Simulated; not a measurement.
# Alloy of SnO2 and TiO2 (1 of 4 Sn sites exchanged), 12 atoms with displaced atoms

Aim: a base single point, then the same cell under other settings, to see what each one moves.

All numbers are computed with an electronic-structure code (PAW, plane waves).

### Step 1. Starting point

12 atoms (3 Sn, 1 Ti, 8 O); a = 4.725 Å, b = 4.725 Å, c = 6.288 Å, α = 90.00°, β = 90.00°, γ = 90.00°. All atoms were shaken off their sites by about 0.10 Å along each axis.

Coordinates:

```cif
data_structure
_symmetry_space_group_name_H-M 'P 1'
_symmetry_Int_Tables_number 1
_cell_length_a 4.7246
_cell_length_b 4.7246
_cell_length_c 6.2876
_cell_angle_alpha 90.000
_cell_angle_beta 90.000
_cell_angle_gamma 90.000
_cell_volume 140.35
loop_
_atom_site_label
_atom_site_type_symbol
_atom_site_fract_x
_atom_site_fract_y
_atom_site_fract_z
_atom_site_occupancy
Sn1 Sn 0.95952 0.99212 0.97781 1
Sn2 Sn 0.99942 0.99033 0.50039 1
Sn3 Sn 0.47706 0.48251 0.24877 1
Ti1 Ti 0.50552 0.45941 0.73589 1
O1 O 0.31634 0.26654 0.97600 1
O2 O 0.30016 0.32408 0.53161 1
O3 O 0.69665 0.73244 0.97154 1
O4 O 0.69309 0.69844 0.48508 1
O5 O 0.14632 0.82334 0.21935 1
O6 O 0.24424 0.81062 0.74114 1
O7 O 0.82029 0.21327 0.23532 1
O8 O 0.79786 0.19035 0.74237 1
```

### Step 2. PBEsol on the given atoms

in.yaml reads:

```yaml
crystal:
  lattice:
    - [4.724638, 0.000000, 0.000000]
    - [0.000000, 4.724638, 0.000000]
    - [0.000000, 0.000000, 6.287587]
  atoms:
    - { symbol: Sn, position: [0.959518, 0.992124, 0.977808] }
    - { symbol: Sn, position: [0.999421, 0.990334, 0.500394] }
    - { symbol: Sn, position: [0.477061, 0.482507, 0.248772] }
    - { symbol: Ti, position: [0.505518, 0.459407, 0.735892] }
    - { symbol: O, position: [0.316344, 0.266543, 0.975996] }
    - { symbol: O, position: [0.300164, 0.324078, 0.531613] }
    - { symbol: O, position: [0.696649, 0.732439, 0.971537] }
    - { symbol: O, position: [0.693092, 0.698438, 0.485079] }
    - { symbol: O, position: [0.146323, 0.823339, 0.219353] }
    - { symbol: O, position: [0.244237, 0.810623, 0.741138] }
    - { symbol: O, position: [0.820289, 0.213274, 0.235322] }
    - { symbol: O, position: [0.797863, 0.190351, 0.742365] }
kpoints:
  mp_grid: { grid: [2, 2, 2], shift: [0.5, 0.5, 0.5] }
hamiltonian:
  xc: pbesol
scf:
  occupations: { method: fermi_dirac, width: 0.01 }
output:
  forces: true
  eigenvalues: true
  stress: true
  populations: true
```

Started as:

```console
$ dft run in.yaml --threads 7 --pin off --max-ram 13300MiB --runs-dir r --events-out ev --progress --plain
```

Output:

```text
Pseudopotentials: kind: paw
Functional definition: PBEsol
  exchange = pbesol_x
  correlation = pbesol_c
Crystal: 12 atoms, lattice volume = 140.353 Å³
Basis set: ecut = 420 eV, 2757 PW (Γ), exchange–correlation on 64×64×90 points (8 copies of the dense FFT grid, shifted against one another)
Bands: 63, of which v1, the nominal top of the filled ones, is band 51 counted from 1 (50 counted from 0)
Symmetry: 1 space group operations
Space group: P1 (ITA 1), of the structure as read, at distance tolerance 5.2e-5 Å
k-points: 4 of 8 (time reversal used)
Non-local potential: Sn, projectors of the file, l = 0: 2, l = 1: 2, l = 2: 2, l = 3: 2
Non-local potential: Ti, projectors of the file, l = 0: 3, l = 1: 2, l = 2: 3, l = 3: 1
Non-local potential: O, projectors of the file, l = 0: 2, l = 1: 2, l = 2: 1
PAW form: soft (Blöchl's): semilocal exchange-correlation on the pseudo side does not see the compensation charge
PAW frozen core: Sn, regenerated for the run's functional, and the local potential with it (the file was generated under x = pbe(κ = 0.804, μ = 0.2195149727645171), c = pbe(β = 0.06672455060314922))
PAW frozen core: Ti, regenerated for the run's functional, and the local potential with it (the file was generated under x = pbe(κ = 0.804, μ = 0.2195149727645171), c = pbe(β = 0.06672455060314922))
PAW frozen core: O, regenerated for the run's functional, and the local potential with it (the file was generated under x = pbe(κ = 0.804, μ = 0.2195149727645171), c = pbe(β = 0.06672455060314922))
PAW one-centre angular grid: Sn, 590 points (default); XC on 64 Gauss nodes
PAW one-centre angular grid: Ti, 590 points (default); XC on 64 Gauss nodes
PAW one-centre angular grid: O, 110 points (default); XC on 64 Gauss nodes
Initial density: superposition of atomic densities (neutral atoms: chi_scale 0, normalization atom), corrected by the library's trained network
Initial wavefunctions: pseudopotential atomic-orbital guess
Functional: x = pbesol(κ = 0.804, μ = 0.12345679012345678), c = pbesol(β = 0.046)
SCF iter   1: F=—  HF=-24811.132018 eV  |F-HF|=—  |Δ(HF+E_count)|=         —  Δρ=1.62e-2  dr2=2.91e-1  ethr=1.77e-3  ⟨swp⟩=7.0  Hψ=1108  notcnv=0
preconditioner: auto → Resta (q_TF=auto, 2.587 Å⁻¹)  ε∞=4.4  [insulator: Δε(μ)=2.209 eV  Ē_g=16.425 eV  σ=0.010 eV  W_gap=1.00  n_scr=36 (ndim 8)  ℏωp=30.4 eV  f_vac=0.027  D(μ)=0.00/eV (n_scr^D=0)  ε∞_Penn≈4.4]
SCF iter   2: F=—  HF=-24811.060381 eV  |F-HF|=—  |Δ(HF+E_count)|=   7.16e-2  Δρ=4.68e-3  dr2=3.23e-2  ethr=2.85e-4  ⟨swp⟩=2.0  Hψ=396  notcnv=0  defer=28
SCF iter   3: F=—  HF=-24811.055010 eV  |F-HF|=—  |Δ(HF+E_count)|=   5.37e-3  Δρ=1.90e-3  dr2=4.90e-3  ethr=3.17e-5  ⟨swp⟩=2.8  Hψ=452  notcnv=0  defer=28
SCF iter   4: F=—  HF=-24811.054431 eV  |F-HF|=—  |Δ(HF+E_count)|=   5.79e-4  Δρ=9.27e-4  dr2=1.22e-3  ethr=4.81e-6  ⟨swp⟩=2.0  Hψ=325  notcnv=0  defer=28
SCF iter   5: F=—  HF=-24811.054351 eV  |F-HF|=—  |Δ(HF+E_count)|=   7.97e-5  Δρ=4.61e-4  dr2=2.66e-4  ethr=1.19e-6  ⟨swp⟩=2.0  Hψ=339  notcnv=0  defer=28
SCF iter   6: F=—  HF=-24811.054335 eV  |F-HF|=—  |Δ(HF+E_count)|=   1.63e-5  Δρ=1.09e-4  dr2=1.54e-5  ethr=2.61e-7  ⟨swp⟩=2.0  Hψ=339  notcnv=0  defer=28
SCF iter   7: F=—  HF=-24811.054343 eV  |F-HF|=—  |Δ(HF+E_count)|=   7.72e-6  Δρ=4.80e-5  dr2=2.88e-6  ethr=1.51e-8  ⟨swp⟩=2.0  Hψ=333  notcnv=0  defer=28
SCF iter   8: F=—  HF=-24811.054344 eV  |F-HF|=—  |Δ(HF+E_count)|=   9.46e-7  Δρ=2.55e-5  dr2=8.14e-7  ethr=2.82e-9  ⟨swp⟩=2.0  Hψ=342  notcnv=0  defer=28
SCF iter   9: F=-24811.054344 eV  HF=-24811.054344 eV  |F-HF|=1.05e-8  |Δ(HF+E_count)|=   6.45e-8  Δρ=5.32e-6  dr2=3.90e-8  ethr=9.80e-11  ⟨swp⟩=10.5  Hψ=1254  notcnv=0
SCF 1 converged in 9 iterations: F = -24811.054344 eV  dr2 = 3.90e-8
SCF converged after 9 iterations
Free energy (F): -24811.054344 eV
Harris-Foulkes:  -24811.054344 eV  (|F-HF|=1.05e-8)
Internal energy: -24811.054344 eV  (E = F + TS)
E sigma→0 (E₀):  -24811.054344 eV
Fermi energy:    10.289272 eV
--- Per-component energies (eV) ---
  E_band       = -396.495134
  E_kinetic    = 2246.337434
  E_local      = -5947.704474  (includes V_loc(G=0)·N_el)
  E_nonlocal   = 310.171884
  E_hartree    = 2858.700755
  E_xc         = -1810.557856
  E_vxc        = -1154.254032  (∫ρ·V_xc dr)
  E_paw        = -14468.482356  (= ΣΔE_a)
  E_vpaw       = -1568.474552  (= ΣTr[D̂ρ^β])
  E_aug_tail   = 0.019726  (compensation charges beyond the density's cutoff)
  E_ewald      = -8000.815665
  E_core_change = 1.276207  (= ΣΔE_core)
  E_smearing   = -0.000000  (= −TS)
  E_closure    = -0.000000  (closes the sum)
  Σ components = -24811.054344   (vs F -24811.054344, Δ=0.00e0)
--- Forces (eV/Å), atoms counted from 1 ---
  atom   1  Sn     6.38182864     3.72094174     0.95420301
  atom   2  Sn     0.61298846    -0.82728449    -1.34956935
  atom   3  Sn     0.43567100     1.70514637    -2.15321099
  atom   4  Ti     0.23665075     3.32220600     3.24522675
  atom   5  O      0.81793378     1.87952303     0.24922819
  atom   6  O     -1.28834266    -1.28458461    -2.95982395
  atom   7  O     -6.42877786    -7.41397418    -0.10116902
  atom   8  O     -0.98239154    -1.13725477     0.60699888
  atom   9  O      3.32199447    -2.60241019     2.81367081
  atom  10  O     -1.46695478    -0.05869592    -0.49532617
  atom  11  O     -1.00514959     1.00707652     1.31385641
  atom  12  O     -0.63550534     1.68926018    -2.12413722
  max |Σ_I F_I| component: 5.47e-5 eV/Å
--- Stress (GPa, compression-positive) ---
        9.156503       6.730979       3.632086
        6.730980       8.431461      -0.037702
        3.632086      -0.037703       7.874224
  P = ⅓ Tr σ = 8.4874 GPa (84.874 kbar)
--- Band table (eV) ---
  k-point 0: bands = ["-47.3502", "-23.9917", "-23.6833", "-23.6423", "-12.0069", "-11.7975", "-11.6704", "-11.4786", "-11.3098", "-11.2793", "-11.2525", "-11.1795", "-11.0242", "-10.9584", "-10.9309", "-10.9048", "-10.3384", "-10.2432", "-10.2140", "-9.1839", "-8.6363", "-8.3883", "-7.5993", "-7.2814", "-6.7707", "-6.1671", "-5.8395", "1.5559", "2.1334", "2.8572", "3.5998", "4.1171", "4.6297", "4.8068", "5.3066", "5.5712", "5.7989", "6.0949", "6.3632", "6.7827", "6.9037", "7.1978", "7.4322", "7.4718", "7.7239", "7.9531", "8.1785", "8.3155", "8.5551", "8.7451", "9.0138", "11.4459", "12.2662", "12.4625", "12.8161", "13.5366", "14.2215", "15.2154", "16.1154", "16.4401", "16.4949", "17.2611", "18.4741"]
  k-point 1: bands = ["-47.3502", "-23.9917", "-23.6833", "-23.6423", "-12.0043", "-11.8120", "-11.6585", "-11.4691", "-11.3253", "-11.2705", "-11.2545", "-11.1780", "-11.0247", "-10.9584", "-10.9319", "-10.9036", "-10.3401", "-10.2440", "-10.2138", "-9.1753", "-8.7575", "-8.2419", "-7.6097", "-7.2066", "-6.9087", "-6.1096", "-5.8627", "1.6836", "2.0187", "2.8068", "3.6873", "4.2292", "4.4587", "4.7503", "5.3587", "5.4932", "6.0648", "6.1211", "6.2186", "6.5962", "6.8341", "7.2491", "7.4525", "7.5688", "7.8150", "7.9292", "8.0904", "8.3352", "8.6041", "8.7121", "9.0798", "11.4167", "12.2817", "12.5079", "12.7098", "13.4866", "14.2887", "15.2394", "16.0672", "16.3835", "16.7794", "17.1243", "18.4824"]
  k-point 2: bands = ["-47.3502", "-23.9917", "-23.6833", "-23.6423", "-12.0202", "-11.7248", "-11.6341", "-11.5408", "-11.3734", "-11.3088", "-11.2541", "-11.1787", "-11.0244", "-10.9492", "-10.9180", "-10.8903", "-10.3481", "-10.2436", "-10.2134", "-9.2329", "-8.5976", "-8.1037", "-7.5926", "-7.2705", "-6.9852", "-6.2113", "-5.9428", "1.6082", "2.0641", "3.1667", "3.9086", "4.4826", "4.6778", "4.8430", "5.1465", "5.6426", "5.7163", "6.0212", "6.1599", "6.4646", "6.8482", "6.9593", "7.2564", "7.4903", "7.8070", "7.9308", "8.1419", "8.2351", "8.3638", "8.6371", "9.1612", "11.6558", "11.9316", "12.4197", "12.8995", "14.1732", "14.4859", "15.1743", "15.6350", "16.4390", "16.6086", "17.5315", "18.3543"]
  k-point 3: bands = ["-47.3502", "-23.9917", "-23.6833", "-23.6423", "-12.0176", "-11.7468", "-11.6280", "-11.5032", "-11.3822", "-11.3047", "-11.2541", "-11.1790", "-11.0367", "-10.9556", "-10.9262", "-10.9050", "-10.3417", "-10.2435", "-10.2132", "-9.1262", "-8.6495", "-8.2028", "-7.5882", "-7.3427", "-6.7784", "-6.2653", "-5.9669", "1.5836", "2.0173", "3.2668", "4.0788", "4.4309", "4.6004", "4.7661", "5.1870", "5.5067", "5.7546", "6.0028", "6.1644", "6.4625", "6.7735", "7.1167", "7.4381", "7.5228", "7.6799", "7.8092", "8.0592", "8.2860", "8.4355", "8.6291", "9.1406", "11.6861", "11.9837", "12.3328", "12.9125", "14.1968", "14.5116", "15.1584", "15.6987", "16.3399", "16.5642", "17.5361", "18.4567"]
--- Löwdin populations: 12 sites ---
  site symbol       q [e]
     0     Sn     12.2365
     1     Sn     12.3416
     2     Sn     12.3967
     3     Ti     10.6084
     4      O      6.6933
     5      O      6.6112
     6      O      6.8005
     7      O      6.7763
     8      O      6.7678
     9      O      6.7509
    10      O      6.7805
    11      O      6.7183
  spilling = 0.005077 (of n_electrons = 102.000000)
```

It took 1.2 s on 7 threads of Arm Neoverse-V2, shared host; peak memory 0.64 GiB.

At a 2×2×2 mesh the filled levels end at 9.161 eV and the empty ones begin at 11.417 eV, a spacing of 2.26 eV.

### Step 3. Variant: mixer msr1

in.yaml: that of step 2 with these lines changed.

```diff
@@ -24,2 +24,4 @@
   occupations: { method: fermi_dirac, width: 0.01 }
+  max_iter: 70
+  mixing: { algorithm: msr1 }
 output:
@@ -28,2 +30 @@
   stress: true
-  populations: true
```

Started as:

```console
$ dft run in.yaml --threads 7 --pin off --max-ram 13300MiB --runs-dir r --events-out ev --progress --plain
```

The log of this run was not kept. Its report gave:

| item | value |
| --- | --- |
| plane waves | 2757 |
| k points | 4 |
| bands | 63 |
| electrons | 102 |
| SCF iterations | 9 |
| free energy (eV) | -24811.0543 |
| E at zero smearing (eV) | -24811.0543 |
| Fermi energy (eV) | 10.289 |
| largest force (eV/Å) | 9.814 on atom 7 |
| pressure (GPa) | 8.49 |

It took 1 s on 7 threads of Arm Neoverse-V2, shared host; peak memory 0.62 GiB.

Energy and forces are those of the base run within numerical noise: this change altered nothing in this cell.

### Step 4. Run again with occupations fixed, 60 extra bands

in.yaml: that of step 3 with these lines changed.

```diff
@@ -23,5 +23,5 @@
 scf:
-  occupations: { method: fermi_dirac, width: 0.01 }
+  occupations: { method: fixed }
   max_iter: 70
-  mixing: { algorithm: msr1 }
+  n_extra_bands: 60
 output:
```

Started as:

```console
$ dft run in.yaml --threads 7 --pin off --max-ram 13300MiB --runs-dir r --events-out ev --progress --plain
```

The log of this run was not kept. Its report gave:

| item | value |
| --- | --- |
| plane waves | 2757 |
| k points | 4 |
| bands | 111 |
| electrons | 102 |
| SCF iterations | 9 |
| free energy (eV) | -24811.0543 |
| E at zero smearing (eV) | -24811.0543 |
| Fermi energy (eV) | 9.161 |
| largest force (eV/Å) | 9.814 on atom 7 |
| pressure (GPa) | 8.49 |

Wall time 1.6 s (7 threads of Arm Neoverse-V2, shared host); peak memory 0.75 GiB.

Compared with the base run, energy 0.0 meV/atom; forces by 0.000 eV/Å rms; pressure 0.00 GPa; frontier spacing 2.26 eV (base 2.26).

### Step 5. Run again with xc grid 3

in.yaml: that of step 4 with these lines changed.

```diff
@@ -20,2 +20,3 @@
   mp_grid: { grid: [2, 2, 2], shift: [0.5, 0.5, 0.5] }
+basis: { xc_grid: 3 }
 hamiltonian:
@@ -23,5 +24,4 @@
 scf:
-  occupations: { method: fixed }
-  max_iter: 70
-  n_extra_bands: 60
+  occupations: { method: fermi_dirac, width: 0.01 }
+  max_iter: 90
 output:
```

Started as:

```console
$ dft run in.yaml --threads 7 --pin off --max-ram 13300MiB --runs-dir r --events-out ev --progress --plain
```

The log of this run was not kept. Its report gave:

| item | value |
| --- | --- |
| plane waves | 2757 |
| k points | 4 |
| bands | 63 |
| electrons | 102 |
| SCF iterations | 9 |
| free energy (eV) | -24811.0544 |
| E at zero smearing (eV) | -24811.0544 |
| Fermi energy (eV) | 10.289 |
| largest force (eV/Å) | 9.814 on atom 7 |
| pressure (GPa) | 8.49 |

It took 1.2 s on 7 threads of Arm Neoverse-V2, shared host; peak memory 0.65 GiB.

Change from the base: energy 0.0 meV/atom; forces by 0.000 eV/Å rms; pressure 0.00 GPa; frontier spacing 2.26 eV (base 2.26).

### Step 6. Run again with density threshold 1e-05 eV, occupations Gaussian

in.yaml: that of step 5 with these lines changed.

```diff
@@ -20,3 +20,2 @@
   mp_grid: { grid: [2, 2, 2], shift: [0.5, 0.5, 0.5] }
-basis: { xc_grid: 3 }
 hamiltonian:
@@ -24,4 +23,5 @@
 scf:
-  occupations: { method: fermi_dirac, width: 0.01 }
-  max_iter: 90
+  occupations: { method: gaussian, width: 0.01 }
+  max_iter: 60
+  convergence: { dr2_threshold: 1e-05 }
 output:
```

Started as:

```console
$ dft run in.yaml --threads 7 --pin off --max-ram 13300MiB --runs-dir r --events-out ev --progress --plain
```

Only the run's report was kept, not its log:

| item | value |
| --- | --- |
| plane waves | 2757 |
| k points | 4 |
| bands | 63 |
| electrons | 102 |
| SCF iterations | 7 |
| free energy (eV) | -24811.0543 |
| E at zero smearing (eV) | -24811.0543 |
| Fermi energy (eV) | 10.289 |
| largest force (eV/Å) | 9.814 on atom 7 |
| pressure (GPa) | 8.49 |

It took 1 s on 7 threads of Arm Neoverse-V2, shared host; peak memory 0.62 GiB.

Compared with the base run, energy 0.0 meV/atom; forces by 0.000 eV/Å rms; pressure 0.00 GPa; frontier spacing 2.26 eV (base 2.26).

### Step 7. Results

| settings | status | cycles | time | energy (meV/atom) | forces (eV/Å rms) | spacing (eV) |
| --- | --- | --- | --- | --- | --- | --- |
| base | converged | 9 | 1.2 s (7 CPU threads) | 0 | 0 | 2.26 |
| mixer msr1 | converged | 9 | 1 s (7 CPU threads) | 0.0 | 0.000 | 2.26 |
| occupations fixed, 60 extra bands | converged | 9 | 1.6 s (7 CPU threads) | 0.0 | 0.000 | 2.26 |
| xc grid 3 | converged | 9 | 1.2 s (7 CPU threads) | 0.0 | 0.000 | 2.26 |
| density threshold 1e-05 eV, occupations Gaussian | converged | 7 | 1 s (7 CPU threads) | 0.0 | 0.000 | 2.26 |

**What this shows.** The base mesh is coarse for so small a cell, so pressure, spacing and their changes aren't converged values of the solid.
